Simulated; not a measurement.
# Cu2Au3: a trial structure relaxed

The task: take a trial cell of Cu2Au3 to zero force and stress.

Computed with an electronic-structure code (DFT PBE, scalar-relativistic, plane waves, PAW, unless a step's input says otherwise).

**1. The starting structure**

The structure is cubic, space group Pm-3m (No. 221). The conventional cell has a = 4.412 Å, b = 4.412 Å, c = 4.412 Å, α = 90.00°, β = 90.00°, γ = 90.00°. Cu (site symmetry m-3m) has 12 Au at 3.12 Å as nearest neighbours. Around Cu (site symmetry m-3m) lie 6 Au at 2.21 Å. Au (site symmetry 4/mmm) is surrounded by 2 Cu at 2.21 Å.

As a file:

```cif
data_structure
_symmetry_space_group_name_H-M 'Pm-3m'
_symmetry_Int_Tables_number 221
_cell_length_a 4.4116
_cell_length_b 4.4116
_cell_length_c 4.4116
_cell_angle_alpha 90.000
_cell_angle_beta 90.000
_cell_angle_gamma 90.000
_cell_volume 85.86
loop_
_atom_site_label
_atom_site_type_symbol
_atom_site_symmetry_multiplicity
_atom_site_Wyckoff_symbol
_atom_site_fract_x
_atom_site_fract_y
_atom_site_fract_z
_atom_site_occupancy
Cu1 Cu 1 b 0.50000 0.50000 0.50000 1
Cu2 Cu 1 a 0.00000 0.00000 0.00000 1
Au1 Au 3 d 0.50000 0.00000 0.00000 1
```

A structure generator made this guess: random cell by space group and Wyckoff sites (Pm-3m, No. 221). Its size is a rough estimate.

**2. Probe: one point on a coarse mesh**

Input file input.yaml:

```yaml
crystal:
  lattice:
    - [4.41159485, 0.0, 0.0]
    - [0.0, 4.41159485, 0.0]
    - [0.0, 0.0, 4.41159485]
  atoms:
    - { symbol: Cu, position: [0.5, 0.5, 0.5] }
    - { symbol: Cu, position: [0.0, 0.0, 0.0] }
    - { symbol: Au, position: [0.5, 0.0, 0.0] }
    - { symbol: Au, position: [0.0, 0.5, 0.0] }
    - { symbol: Au, position: [0.0, 0.0, 0.5] }
basis:
  ecutwfc: 420
kpoints:
  mp_grid: { grid: [4, 4, 4] }
hamiltonian:
  xc: pbe
scf:
  occupations: { method: gaussian, width: 0.1 }
  lower_state_search: "off"
output:
  forces: true
  stress: true
  eigenvalues: true
```

On the command line:

```sh
$ dft run input.yaml --threads 1 --pin off --max-ram 2048MiB --backend cpu --events-out ev --progress --plain --runs-dir out
```

The log of the run, cut to the lines that bear on the results:

```text
[...]
SCF converged after 9 iterations
Free energy (F): -52693.210565 eV
[...]
E sigma→0 (E₀):  -52693.200933 eV
Entropy (-TS):   -0.019264 eV (-3.853 meV/atom)
Fermi energy:    16.113663 eV
[...]
--- Forces (eV/Å), atoms counted from 1 ---
  atom   1  Cu    -0.00000000     0.00000000     0.00000000
  atom   2  Cu    -0.00000000     0.00000000     0.00000000
  atom   3  Au     0.00000000    -0.00000000     0.00000000
  atom   4  Au     0.00000000    -0.00000000     0.00000000
  atom   5  Au     0.00000000     0.00000000    -0.00000000
[...]
--- Stress (GPa, compression-positive) ---
       26.146941       0.000000       0.000000
        0.000000      26.146941       0.000000
        0.000000       0.000000      26.146941
  P = ⅓ Tr σ = 26.1469 GPa (261.469 kbar)
--- Band table (eV; the first three rows and the last of 10) ---
[...]
```

Wall time 3.1 s (1 thread of Arm Neoverse V2, shared host); peak memory 0.35 GiB.

Read-out: pressure 26.1 GPa, largest force 0.00 eV/Å, gap on this mesh none (metal). A guess like this is first relaxed loosely on the coarse mesh.

[end of part 1 of 3]
